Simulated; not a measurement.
# LaLu3O6: the band gap up the ladder of functionals

The task here is to estimate one member of a computed series from the others.

Program: an electronic-structure code. PAW datasets, plane waves. (Calculated; spin-unpolarised; the phase may be known or hypothetical.)

## Starting point

The cell was relaxed beforehand with r2SCAN.

It is monoclinic, Pm (No. 6); conventional cell a = 5.823 Å, b = 3.602 Å, c = 6.505 Å, β = 91.4°, 13.64 Å³ an atom. Around Lu lie 7 O at 2.18–2.52 Å; around Lu lie 7 O at 2.17–2.48 Å; around O lie 4 Lu at 2.11–2.29 Å; around O lie 3 Lu at 2.18–2.22 Å and 1 La at 2.30 Å; around O lie 3 Lu at 2.34–2.48 Å and 2 La at 2.53 Å.

As a file:

```
Lu O La
1.0
     5.82231    0.00000   -0.06961
     0.00000    3.60209    0.00000
    -0.07670    0.00000    6.50465
Lu O La
3 6 1
Direct
  0.75367 0.00000 0.33133
  0.25203 0.50000 0.16970
  0.26654 0.00000 0.64169
  0.36080 0.00000 0.33065
  0.63386 0.50000 0.17334
  0.99055 0.00000 0.04647
  0.31244 0.50000 0.83100
  0.64233 0.00000 0.65292
  0.01156 0.50000 0.47695
  0.77622 0.50000 0.84595
```

Set-up of the first run:

Input file input.yaml:

```yaml
crystal:
  lattice:
    - [5.8223077143, 0.0, -0.0696072402]
    - [0.0, 3.6020891739, 0.0]
    - [-0.0767004735, 0.0, 6.5046532839]
  atoms:
    - { symbol: Lu, position: [0.7536661885, 0.0, 0.3313281953] }
    - { symbol: Lu, position: [0.2520255389, 0.5, 0.1697009949] }
    - { symbol: O, position: [0.3608030816, 0.0, 0.3306503692] }
    - { symbol: O, position: [0.6338552538, 0.5, 0.1733447506] }
    - { symbol: O, position: [-0.0094488673, 0.0, 0.0464654734] }
    - { symbol: La, position: [0.7762206728, 0.5, 0.8459523256] }
    - { symbol: Lu, position: [0.266543695, 0.0, 0.6416930252] }
    - { symbol: O, position: [0.3124426301, 0.5, 0.8310001926] }
    - { symbol: O, position: [0.6423298102, 0.0, 0.6529158782] }
    - { symbol: O, position: [0.0115619964, 0.5, 0.4769487748] }
kpoints:
  mp_grid: { grid: [4, 8, 4] }
  band_path:
    path:
      - [0.0, 0.0, 0.0]
      - [-1.445326510129e-34, 0.5, -3.667961963331e-18]
      - [-5.699929460548e-19, 0.5, 0.5]
      - [-5.699929460548e-19, 1.44356182514e-34, 0.5]
      - [0.0, 0.0, 0.0]
      - [-0.5, -1.575506686056e-18, 0.5]
      - [-0.5, 0.5, 0.5]
      - [-1.445326510129e-34, 0.5, -3.667961963331e-18]
      - [-0.5, 0.5, -1.943642396601e-17]
      - [-0.5, -1.575506686056e-18, -1.543183690828e-17]
      - [0.0, 0.0, 0.0]
    npoints: 10
hamiltonian:
  xc: pbe
scf:
  occupations: { method: fermi_dirac, width: 0.02 }
  n_extra_bands: 6
output:
  forces: true
  stress: true
  eigenvalues: true
```

The run is started by

```
dft run input.yaml --threads 2 --pin off --max-ram 29491MiB --backend cpu --events-out ev --progress --plain --runs-dir out
```

Steps of the session up to this table: Band structure with PBE; Single point with r2SCAN; HSE06 at the same geometry; PBE+SOC; Single point with PBE0.

One of the session's tables, all rows but one given; the rest of the session is left out.

```
  level  gap (eV)
    PBE      3.54
 r2SCAN      4.02
  HSE06      5.06
PBE+SOC      3.49
   PBE0         ?
```

**Question.** Estimate the row for PBE0.

The run gave: gap (eV): 5.80. In the column «gap (eV)» it is the highest.

Meshes: PBE 4×8×4, r2SCAN 4×8×4, HSE06 4×4×2, PBE+SOC 4×8×4, PBE0 4×4×2

In words: PBE+SOC gives the least gap, 3.49 eV, and PBE0 the largest, 5.80 eV. PBE reaches 70 % of the HSE06 value, and r2SCAN 79 %. PBE0 lies 0.74 eV above HSE06, which differs from it by screening the long-range exchange. The levels disagree on whether the gap is direct.

Limits of these values: Warnings in the runs' records: stress scf threshold loose, stress exchange threshold loose.

Cost: 5 timed runs behind this (inputs of 10 atoms) needed 33 s to 3 min of wall time each (median 53 s), on 2 threads of AMD EPYC 7R13 (Zen 3), plus one NVIDIA H100 GPU for 3 of the runs. Of these: PBE band structure, 49 s on 2 threads; r2SCAN single point, 53 s on 2 threads; HSE06 single point, 79 s on one NVIDIA H100 GPU, with 2 threads; PBE0 single point, 3 min on one NVIDIA H100 GPU, with 2 threads. This isn't a like-for-like benchmark. The hosts were shared, so the times are rough. The program was a development build.
